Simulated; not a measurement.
# 4 H2O + 1 CH3CN in a periodic box: molecular dynamics, part 2 of 2

Purpose: to see how the packed molecules move, order and perhaps react. The start is relaxed first. Runs: 300 steps of 0.75 fs under a Langevin thermostat at 300 K; 400 steps of 0.5 fs under a Langevin thermostat at 300 K. The molecules were packed at random to 0.907 g/cm³.

DFT PBE+D3(BJ), plane waves, PAW, scalar-relativistic, no spin polarisation. The steps go on from the part before.

## Step 7: Snapshots as a file

Positions (Å) and forces (eV/Å):

```xyz
18
Lattice="5.915 0.000 0.000 0.000 5.915 0.000 0.000 0.000 5.915" Properties=species:S:1:pos:R:3:forces:R:3 pbc="T T T" time_fs=37.5 T=217 dE=0.4221
O     5.075    1.053    6.362   -1.383   -0.094    0.075
H     4.482    1.540    5.742    0.488    0.076   -0.142
H     4.372    0.525    6.864    0.924    0.104   -0.049
O     3.686    5.257    2.006   -0.022    0.171    0.332
H     2.880    4.861    1.621   -0.682    0.157   -0.256
H     4.268    4.505    1.883    0.796   -0.432    0.147
O     3.497    1.753    3.855   -0.141   -0.013    0.488
H     2.517    1.716    3.879    0.316    0.010   -0.291
H     3.764    0.838    3.648   -0.192    0.066   -0.287
O     0.906    2.075    2.295   -1.247   -0.646   -0.597
H     0.157    1.746    1.662    1.034    0.411    0.835
H     1.539    2.443    1.661    0.183    0.167   -0.031
C     0.222    4.675    4.339   -0.481    1.947   -0.536
C     1.121    4.364    5.381   -0.659    0.148    0.571
N     1.770    4.142    6.312    0.515   -0.190    0.213
H     0.399    5.719    3.963    0.087   -0.573    0.257
H     0.355    4.007    3.533    0.401   -1.126   -1.394
H    -0.855    4.643    4.557    0.065   -0.184    0.665
18
Lattice="5.915 0.000 0.000 0.000 5.915 0.000 0.000 0.000 5.915" Properties=species:S:1:pos:R:3:forces:R:3 pbc="T T T" time_fs=75.0 T=315 dE=0.6162
O     4.873    1.082    6.297    1.427    0.050    1.002
H     4.288    1.341    5.595   -0.979    0.266   -0.888
H     4.602    0.227    6.675   -0.370   -0.005    0.135
O     3.841    4.981    2.010    0.358   -0.134    0.462
H     3.104    4.504    1.581   -0.193   -0.044   -0.206
H     4.325    4.302    2.520   -0.159    0.087   -0.287
O     3.465    1.829    3.971    0.523   -0.331   -0.195
H     2.720    2.264    3.523   -0.110   -0.518   -0.020
H     3.717    1.046    3.423   -0.486    0.635    0.050
O     0.958    2.135    2.293    0.411    0.433   -0.842
H     0.209    2.023    1.682   -1.032   -0.795    0.244
H     1.476    2.591    1.579    0.479    0.032    0.659
C     0.219    4.623    4.284    1.753   -1.729    0.027
C     1.111    4.366    5.382   -0.527   -0.443    0.231
N     1.729    3.943    6.266    0.587    0.379    0.167
H     0.528    5.511    3.812   -0.096    1.673   -0.683
H     0.506    3.784    3.577   -0.768    0.358    0.164
H    -0.791    4.581    4.646   -0.820    0.088   -0.020
18
Lattice="5.915 0.000 0.000 0.000 5.915 0.000 0.000 0.000 5.915" Properties=species:S:1:pos:R:3:forces:R:3 pbc="T T T" time_fs=112.5 T=269 dE=0.5505
O     4.844    1.098    6.419    1.106   -0.455    1.804
H     4.338    1.288    5.636   -0.914    0.070   -1.038
H     4.508    0.286    6.886    0.059    0.382   -0.534
O     3.907    4.801    1.981   -0.291   -1.203   -0.145
H     3.161    4.441    1.398    0.655    0.425    0.481
H     4.314    3.963    2.322   -0.294    0.834   -0.347
O     3.372    1.810    4.106   -1.306    0.223    0.506
H     2.375    1.876    4.273    1.788   -0.149   -0.668
H     3.460    1.469    3.197   -0.319   -0.104    0.102
O     1.082    2.134    2.352   -1.216   -1.523    0.428
H     0.388    1.789    1.741   -0.176   -0.572    0.347
H     1.307    2.864    1.807    1.186    1.755   -0.937
C     0.292    4.623    4.279   -0.649   -0.563   -0.883
C     1.080    4.173    5.389    0.220    0.893   -0.167
N     1.889    3.995    6.205   -0.470   -0.327    0.001
H     0.409    5.699    4.087    0.293   -0.121    0.099
H     0.560    3.993    3.391    0.208    0.488    0.306
H    -0.798    4.451    4.334    0.118   -0.054    0.643
18
Lattice="5.915 0.000 0.000 0.000 5.915 0.000 0.000 0.000 5.915" Properties=species:S:1:pos:R:3:forces:R:3 pbc="T T T" time_fs=150.0 T=272 dE=0.6189
O     5.050    1.321    6.591    0.146   -0.490    0.538
H     4.513    1.676    5.871   -0.473   -0.308   -0.379
H     4.571    0.589    7.073   -0.061    0.269   -0.583
O     4.029    4.911    1.838   -0.933   -0.260   -1.020
H     3.238    4.614    1.246    1.032    0.331    1.003
H     4.753    4.356    1.491   -0.015   -0.063    0.267
O     3.414    1.791    4.209    0.723   -1.694   -0.684
H     2.739    2.435    4.319   -1.170    1.209    0.216
H     2.992    1.154    3.577    0.506    0.531    0.557
O     1.008    2.133    2.236    0.021   -0.048    2.558
H     0.355    1.746    1.656   -1.140   -0.322   -0.967
H     1.731    2.338    1.679    1.424    0.562   -1.092
C     0.195    4.606    4.317   -0.470    0.403    1.984
C     1.196    4.344    5.364   -0.145   -0.104   -0.357
N     1.927    3.997    6.208   -0.309    0.520   -0.808
H     0.289    5.615    3.864   -0.035   -0.391    0.340
H     0.288    3.819    3.578   -0.067   -0.397   -0.492
H    -0.806    4.508    4.891    0.966    0.252   -1.080
18
Lattice="5.915 0.000 0.000 0.000 5.915 0.000 0.000 0.000 5.915" Properties=species:S:1:pos:R:3:forces:R:3 pbc="T T T" time_fs=187.5 T=325 dE=0.6170
O     4.984    1.227    6.390    1.222    0.850    0.450
H     4.515    1.388    5.552   -0.168   -0.411   -0.166
H     4.791    0.362    6.802   -0.566   -0.334   -0.144
O     4.124    5.020    1.698   -0.557   -0.607   -0.577
H     3.482    4.641    1.019    0.338    0.281    0.880
H     4.651    4.253    1.965    0.092   -0.204    0.008
O     3.457    1.791    4.347    1.413   -1.175   -2.680
H     2.748    2.163    4.797   -2.298    1.345    1.752
H     3.047    1.584    3.468    0.551   -0.043    0.584
O     0.895    2.140    2.278   -0.997   -1.471    0.013
H     0.379    1.691    1.516    0.415    0.863    0.806
H     1.400    2.827    1.861    0.630    0.731   -0.767
C     0.108    4.463    4.348   -0.790    0.163    1.489
C     1.041    4.165    5.415   -0.297    0.554   -1.000
N     1.935    4.041    6.141    0.161   -0.251    0.277
H     0.182    5.508    4.101    0.507    0.693   -0.414
H     0.239    3.786    3.527    0.278   -0.570   -0.738
H    -0.949    4.402    4.668    0.066   -0.414    0.227
18
Lattice="5.915 0.000 0.000 0.000 5.915 0.000 0.000 0.000 5.915" Properties=species:S:1:pos:R:3:forces:R:3 pbc="T T T" time_fs=225.0 T=347 dE=0.7327
O     5.142    1.315    6.368   -0.465   -1.785    0.354
H     4.724    1.246    5.480    0.080    0.280    0.013
H     4.911    0.394    6.753    0.238    1.143   -0.340
O     4.208    4.870    1.667   -2.123    2.546   -0.442
H     3.217    4.944    1.365    2.294   -0.875    0.449
H     4.434    3.961    1.735    0.054   -1.683   -0.048
O     3.540    1.846    4.188   -0.546   -0.295   -0.121
H     2.926    2.133    4.889    0.102    0.167   -0.031
H     2.917    1.479    3.521    0.287    0.196    0.059
O     1.003    2.197    2.351   -0.403   -1.433    0.920
H     0.420    1.581    1.833    0.520    0.966   -0.058
H     1.339    2.852    1.745    0.267    0.450   -0.967
C    -0.071    4.100    4.420    1.930    0.312    0.327
C     1.077    4.118    5.299    1.263   -0.208    1.655
N     1.947    4.092    6.101   -1.559    0.118   -1.523
H    -0.289    5.130    4.197   -0.649    0.428   -0.278
H     0.204    3.512    3.543   -0.001   -0.085   -0.451
H    -0.814    3.542    4.936   -1.290   -0.241    0.481
```

On run 1: Against a set 300 K the second half averages 290 K with a spread of 49 K (in equilibrium 18 atoms would scatter by about 58 K, over a far longer run). Over the second half H atoms stand 0.5 Å (root mean square) from where they began, and the farthest move is 1.2 Å.

## Step 8: Run 2

400 steps of 0.5 fs under a Langevin thermostat at 300 K, starting from the last frame of an earlier run, with new velocities.

Input file input.yaml:

```yaml
crystal:
  lattice:
    - [5.915482, 0.0, 0.0]
    - [0.0, 5.915482, 0.0]
    - [0.0, 0.0, 5.915482]
  atoms:
    - { symbol: O, position: [0.86917805, 0.22230529, 1.07646906] }
    - { symbol: H, position: [0.79851663, 0.21065447, 0.92639647] }
    - { symbol: H, position: [0.83020577, 0.06655499, 1.14165687] }
    - { symbol: O, position: [0.71133434, 0.82324982, 0.28174658] }
    - { symbol: H, position: [0.54385341, 0.83580357, 0.23074823] }
    - { symbol: H, position: [0.74957659, 0.66962247, 0.2933105] }
    - { symbol: O, position: [0.59839917, 0.3120118, 0.70796139] }
    - { symbol: H, position: [0.49464419, 0.36064994, 0.82653156] }
    - { symbol: H, position: [0.49316177, 0.25010266, 0.59525256] }
    - { symbol: O, position: [0.1696443, 0.37135549, 0.39746379] }
    - { symbol: H, position: [0.07093906, 0.26726873, 0.30986454] }
    - { symbol: H, position: [0.22641124, 0.48212014, 0.29498191] }
    - { symbol: C, position: [-0.01200603, 0.693027, 0.74727889] }
    - { symbol: C, position: [0.18210711, 0.69620515, 0.89571226] }
    - { symbol: "N", position: [0.32908801, 0.6917415, 1.03133805] }
    - { symbol: H, position: [-0.04893524, 0.86726953, 0.70941598] }
    - { symbol: H, position: [0.03454709, 0.59369845, 0.59895997] }
    - { symbol: H, position: [-0.13767965, 0.59881742, 0.83438119] }
basis:
  ecutwfc: 420.0
kpoints:
  mp_grid: { grid: [1, 1, 1] }
hamiltonian:
  xc: pbe
  dispersion: d3bj
scf:
  occupations: { method: fermi_dirac, width: 0.05 }
  lower_state_search: "off"
md:
  timestep: 0.5
  n_steps: 400
  ensemble: nvt_langevin
  temperature: 300.0
  initial_velocities: maxwell_boltzmann
  seed: 391123
  friction: 0.005
```

On the command line:

```sh
$ dft run input.yaml --threads 1 --pin off --max-ram 3072MiB --backend cpu --events-out ev --progress --plain --runs-dir out
```

Log, shortened:

```text
Warning: md: disabling space-group detection — thermal motion breaks the input geometry's symmetry, so no spatial operation reduces the k-mesh or symmetrises the density; time reversal is kept, so that k and −k are solved as one point where they differ and the mesh holds both, and exact [...]
Warning: RAYON_NUM_THREADS=1 ignored (pool sized by the plan → 1); use --threads N
[...]
Pseudopotentials: kind: paw
Pseudopotential: O, paw, valence charge 6, recommended cutoff 420 eV (normal), O.paw
Pseudopotential: H, paw, valence charge 1, recommended cutoff 420 eV (normal), H.paw
[...]
md step     3: t =     1.50 fs  T =   338.1 K  F+E_penalty+E_count = -3332.04243182 eV  E_kin = 0.786641 eV  (8 SCF iters)
[...]
md step     6: t =     3.00 fs  T =   319.3 K  F+E_penalty+E_count = -3331.96234578 eV  E_kin = 0.742932 eV  (5 SCF iters)
[...]
md step     9: t =     4.50 fs  T =   308.4 K  F+E_penalty+E_count = -3331.93166628 eV  E_kin = 0.717613 eV  (6 SCF iters)
[...]
md step    12: t =     6.00 fs  T =   349.4 K  F+E_penalty+E_count = -3332.02898946 eV  E_kin = 0.812876 eV  (5 SCF iters)
md step    13: t =     6.50 fs  T =   343.8 K  F+E_penalty+E_count = -3332.02819446 eV  E_kin = 0.799845 eV  (6 SCF iters)
```

## Step 9: More of the same log: dynamics from the last frame of the run before

The log, continued, shortened:

```text
md step    14: t =     7.00 fs  T =   340.7 K  F+E_penalty+E_count = -3332.01212475 eV  E_kin = 0.792698 eV  (5 SCF iters)
[...]
md step    29: t =    14.50 fs  T =   307.4 K  F+E_penalty+E_count = -3332.00469222 eV  E_kin = 0.715168 eV  (6 SCF iters)
[...]
md step    44: t =    22.00 fs  T =   285.7 K  F+E_penalty+E_count = -3331.97689150 eV  E_kin = 0.664681 eV  (5 SCF iters)
[...]
  atom   3  H     -0.86064951    -1.43143896     0.82789030
  atom   4  O     -0.30591049    -2.10426267    -0.56483751
  atom   5  H      0.50938243     0.35312945    -0.01537826
  atom   6  H     -0.26286782     1.46461555     0.62330283
  atom   7  O     -1.08447110     0.57259740     0.50754373
  atom   8  H      0.79188887    -0.65197035    -0.77642675
[...]
--- MD trajectory: 400 steps, t = 0.0 → 200.0 fs ---
  final state: T = 301.2 K   F+E_penalty+E_count = -3331.93280282 eV   E_kin = 0.700902 eV
```

It took 3.3 min on 1 thread of AMD EPYC 9R14 (Zen 4), shared host; peak memory 0.35 GiB.

## Step 10: What the atoms did

One step in 29; energies are changes from step 0; msd is the mean square displacement from the start, the centre of mass held:

```tsv
time (fs)	T (K)	potential energy change (meV/atom)	msd H (Å²)	msd N (Å²)	msd O (Å²)	msd C (Å²)
0.0	283	0.0	0.000	0.000	0.000	0.000
14.5	307	-6.6	0.078	0.020	0.011	0.004
29.0	273	-1.2	0.234	0.045	0.038	0.019
43.5	289	-6.5	0.312	0.036	0.077	0.080
58.0	256	-5.6	0.357	0.036	0.124	0.147
72.5	255	-6.2	0.349	0.057	0.176	0.185
87.0	251	1.6	0.280	0.111	0.219	0.192
101.5	293	-1.9	0.310	0.172	0.230	0.148
116.0	239	6.5	0.337	0.204	0.219	0.124
130.5	311	-0.8	0.293	0.221	0.205	0.131
145.0	292	-2.5	0.381	0.226	0.173	0.142
159.5	329	-7.8	0.367	0.233	0.152	0.144
174.0	335	-4.1	0.338	0.226	0.152	0.131
188.5	287	1.9	0.355	0.215	0.143	0.147
200.0	301	-2.6	0.401	0.190	0.137	0.170
```

time (fs), T (K) and a bar:
```
      0.0        283 ###################
      8.5        318 ##########################
     17.5        316 ##########################
     26.0        325 ############################
     35.0        322 ###########################
     43.5        289 ####################
     52.0        249 ############
     61.0        271 #################
     69.5        240 ###########
     78.5        229 ########
     87.0        251 #############
     95.5        317 ##########################
    104.5        274 #################
    113.0        218 ######
    121.5        316 ##########################
    130.5        311 #########################
    139.0        328 ############################
    148.0        278 ##################
    156.5        277 ##################
    165.0        305 ########################
    174.0        335 ##############################
    182.5        283 ###################
    191.5        187 
    200.0        301 #######################
```

Pair distribution over the second half of the run:

```tsv
r (Å)	g H–H	g O–H	g H–C
0.68	0.00	0.00	0.00
0.84	0.00	1.90	0.00
1.00	0.00	17.27	4.22
1.16	0.00	0.09	7.33
1.32	0.05	0.00	0.00
1.48	2.14	0.00	0.00
1.64	1.37	0.29	0.00
1.80	1.31	0.69	0.00
1.96	0.39	1.18	0.90
2.12	0.27	0.66	2.08
2.28	0.89	0.13	0.24
2.44	0.80	0.13	0.04
2.60	0.81	0.11	0.37
2.76	0.89	0.25	0.61
```

First peaks of g(r) (not always the tallest), and, where a minimum follows, the mean number of second-named atoms round a first-named one up to the next minimum:

```tsv
pair	peak (Å)	height	minimum (Å)	neighbours
H–H	1.56	2.3	2.04	1.4
O–H	1.00	17.3	1.24	2.0
H–C	1.08	10.0	1.32	0.3
```

Maxima of the velocity power spectrum (cm⁻¹, relative height; resolution about 330 cm⁻¹): 330 (100), 1330 (38), 1540 (27).

## Step 11: Frames from the trajectory

Positions (Å) and forces (eV/Å):

```xyz
18
Lattice="5.915 0.000 0.000 0.000 5.915 0.000 0.000 0.000 5.915" Properties=species:S:1:pos:R:3:forces:R:3 pbc="T T T" time_fs=33.5 T=328 dE=-0.1159
O     5.209    1.123    6.192    0.574    1.514   -0.952
H     4.564    1.324    5.477    0.154    0.201    0.018
H     4.856    0.328    6.569   -0.509   -1.316    0.923
O     4.285    4.940    1.622    2.489    0.208    1.289
H     3.614    4.327    1.419   -2.148   -1.107   -0.878
H     4.998    4.337    1.952   -0.344    0.692   -0.252
O     3.363    1.740    4.251   -0.297    0.209   -0.277
H     2.700    2.410    4.498    0.137   -0.129    0.124
H     2.911    1.233    3.551    0.072   -0.053    0.092
O     1.046    1.920    2.327    0.164    0.307   -0.167
H     0.500    1.852    1.517   -0.695   -0.612   -0.072
H     1.771    2.429    1.939    0.426    0.242    0.151
C    -0.050    4.255    4.461    1.275   -0.543    0.110
C     1.048    4.237    5.412   -0.789    0.562   -0.549
N     1.914    4.265    6.180    0.364   -0.403    0.237
H    -0.084    5.151    3.884    0.576    1.109   -0.511
H     0.106    3.409    3.774   -0.464   -0.232    0.131
H    -0.988    4.304    4.976   -0.985   -0.647    0.583
18
Lattice="5.915 0.000 0.000 0.000 5.915 0.000 0.000 0.000 5.915" Properties=species:S:1:pos:R:3:forces:R:3 pbc="T T T" time_fs=66.5 T=189 dE=-0.0012
O     5.416    1.071    5.966    0.355   -0.097    0.466
H     4.738    1.466    5.406   -0.656    0.194   -0.454
H     4.983    0.280    6.356    0.077    0.036    0.235
O     4.364    4.897    1.650   -0.376   -0.173   -0.599
H     3.480    4.885    1.150    1.102   -0.844    0.782
H     4.815    4.013    1.575   -0.905    0.850   -0.092
O     3.168    1.714    4.281    0.509    0.901    0.827
H     2.413    2.301    4.497    0.242   -0.652   -0.368
H     2.864    0.999    3.723   -0.609   -0.182   -0.417
O     0.970    1.805    2.269    0.262    0.265   -0.301
H     0.233    1.546    1.659    0.525    0.160   -0.055
H     1.628    2.235    1.668   -0.690   -0.318    0.451
C    -0.059    4.443    4.563    0.522   -1.262   -0.491
C     0.985    4.448    5.568   -1.710   -0.570   -1.329
N     1.892    4.223    6.238    1.236    0.193    0.933
H     0.188    5.157    3.802    0.053    0.639   -0.555
H    -0.146    3.442    4.080    0.761    0.202    0.125
H    -1.085    4.567    4.851   -0.698    0.658    0.843
18
Lattice="5.915 0.000 0.000 0.000 5.915 0.000 0.000 0.000 5.915" Properties=species:S:1:pos:R:3:forces:R:3 pbc="T T T" time_fs=100.0 T=304 dE=-0.0378
O     5.498    1.147    5.827   -0.773   -0.631    0.853
H     4.746    1.394    5.237    0.158   -0.102    0.234
H     5.108    0.425    6.423    0.324    0.823   -0.769
O     4.295    4.893    1.581   -0.049    0.989   -0.014
H     3.371    4.650    1.430   -0.957    0.429   -0.456
H     4.623    4.027    1.760    1.120   -1.239    0.371
O     3.049    1.621    4.305   -1.104   -0.251   -0.329
H     2.318    1.695    4.945    0.346    0.196    0.491
H     2.478    1.323    3.552    0.757    0.106   -0.163
O     0.910    1.788    2.261    0.247    0.387    0.325
H     0.563    1.667    1.354   -0.205   -0.149   -0.172
H     1.211    2.714    2.236    0.114   -0.105   -0.079
C    -0.095    4.535    4.544    2.012   -0.945    0.138
C     0.967    4.274    5.533   -0.043    0.792    0.257
N     1.750    4.314    6.398   -0.408   -0.514   -0.516
H     0.113    5.564    4.220   -0.265   -0.240   -0.418
H    -0.021    3.751    3.750   -0.420    0.625    0.426
H    -0.997    4.513    5.143   -0.854   -0.171   -0.179
18
Lattice="5.915 0.000 0.000 0.000 5.915 0.000 0.000 0.000 5.915" Properties=species:S:1:pos:R:3:forces:R:3 pbc="T T T" time_fs=133.5 T=350 dE=-0.0836
O     5.436    1.289    5.933   -0.120    0.441   -0.395
H     4.745    1.567    5.300    0.106    0.206   -0.349
H     4.895    0.746    6.512   -0.463   -1.133    0.561
O     4.194    4.973    1.537   -1.525    0.107   -0.183
H     3.305    4.501    1.356    1.680    0.605    0.195
H     4.930    4.351    1.563   -0.153   -0.502   -0.040
O     2.930    1.603    4.353    1.774    0.626   -0.852
H     2.409    1.335    5.090   -1.309   -0.403    0.657
H     2.418    1.617    3.525   -0.524   -0.310    0.360
O     0.830    1.953    2.323   -0.091   -0.348    0.224
H     0.244    1.647    1.588    0.406    0.251    0.175
H     1.322    2.667    1.888    0.090    0.349   -0.314
C    -0.012    4.384    4.389    0.080   -0.340    0.209
C     0.825    4.395    5.582    1.055   -0.717    0.384
N     1.532    4.159    6.493   -0.899    0.683   -1.136
H    -0.038    5.323    3.812    0.070   -0.080    0.467
H     0.356    3.556    3.718   -0.352    0.421    0.498
H    -1.031    4.137    4.767    0.175    0.143   -0.461
18
Lattice="5.915 0.000 0.000 0.000 5.915 0.000 0.000 0.000 5.915" Properties=species:S:1:pos:R:3:forces:R:3 pbc="T T T" time_fs=166.5 T=327 dE=-0.0730
O     5.179    1.286    6.115   -1.350   -1.305    0.030
H     4.570    1.657    5.425    0.300   -0.384    0.471
H     4.680    0.411    6.434    1.117    1.793   -0.508
O     4.135    5.128    1.533    1.339   -0.358    0.256
H     3.215    5.010    1.339   -1.609   -0.194   -0.236
H     4.503    4.230    1.407    0.022    0.275    0.003
O     2.857    1.547    4.319   -0.743   -0.010    0.354
H     2.096    1.467    4.935    0.524   -0.023    0.136
H     2.328    1.736    3.515    0.165   -0.058   -0.347
O     0.869    2.107    2.402   -0.134    0.015   -0.492
H     0.095    1.661    1.959    0.821    0.493   -0.142
H     1.214    2.782    1.738   -0.577   -0.703    0.419
C     0.013    4.407    4.248   -1.081   -0.187   -0.932
C     0.698    4.199    5.507    0.432    0.507   -0.375
N     1.379    4.130    6.458   -0.574   -0.011   -0.728
H     0.241    5.362    3.737    0.611   -0.169    0.445
H     0.105    3.566    3.494    0.638    0.424    0.837
H    -1.091    4.501    4.284    0.099   -0.105    0.807
18
Lattice="5.915 0.000 0.000 0.000 5.915 0.000 0.000 0.000 5.915" Properties=species:S:1:pos:R:3:forces:R:3 pbc="T T T" time_fs=200.0 T=301 dE=-0.0462
O     4.948    1.354    6.214    0.994    1.681   -1.116
H     4.458    1.369    5.368   -0.069   -0.015    0.139
H     4.583    0.642    6.717   -0.861   -1.431    0.828
O     3.927    5.130    1.599   -0.306   -2.104   -0.565
H     2.954    4.962    1.509    0.509    0.353   -0.015
H     4.263    4.238    1.250   -0.263    1.465    0.623
O     2.793    1.476    4.270   -1.085    0.573    0.507
H     2.220    1.967    4.927    0.792   -0.652   -0.776
H     2.212    1.486    3.456    0.411    0.050    0.441
O     0.921    2.066    2.356    0.449    0.318    0.097
H     0.608    1.737    1.505   -0.760   -0.717   -0.445
H     1.312    2.892    2.003    0.117    0.242    0.235
C    -0.125    4.616    4.179    0.594   -0.431    1.652
C     0.730    4.179    5.343   -0.746    1.185   -0.666
N     1.288    4.104    6.363    0.183   -0.274   -0.398
H     0.366    5.523    3.730   -0.473   -0.795    0.130
H    -0.283    3.746    3.498   -0.005    0.791    0.254
H    -1.065    4.933    4.728    0.516   -0.237   -0.925
```

On run 2: Against a set 300 K the second half averages 290 K with a spread of 41 K (in equilibrium 18 atoms would scatter by about 58 K, over a far longer run). Over the second half H atoms stand 0.6 Å (root mean square) from where they began, and the farthest move is 1.3 Å.

## Step 12: Results

This closing draws on all 2 parts.

| quantity | value |
| --- | --- |
| relaxation of the start | 12 moves, 3.005 eV lower |
| run 1: length | 300 steps of 0.75 fs |
| run 1: temperature, first and last step | 283 and 347 K |
| run 1: temperature, second half | mean 290 K, from 147 to 424 K |
| run 1: potential energy, second half | +35 meV/atom from this run's first step |
| run 1: mean square displacement, second half | H 0.298, O 0.169, N 0.101, C 0.065 Å² |
| run 2: length | 400 steps of 0.5 fs |
| run 2: temperature, first and last step | 283 and 301 K |
| run 2: temperature, second half | mean 290 K, from 187 to 381 K |
| run 2: potential energy, second half | +0 meV/atom from this run's first step |
| run 2: mean square displacement, second half | H 0.346, N 0.215, O 0.177, C 0.139 Å² |

Mean temperatures of the second halves: 290 K, 290 K. In the last run: over the second half H atoms stand 0.6 Å (root mean square) from where they began, and the farthest move is 1.3 Å. 200 fs on 18 atoms is far too short and small for converged averages. The nuclei move classically, without zero-point motion, which matters most for hydrogen.
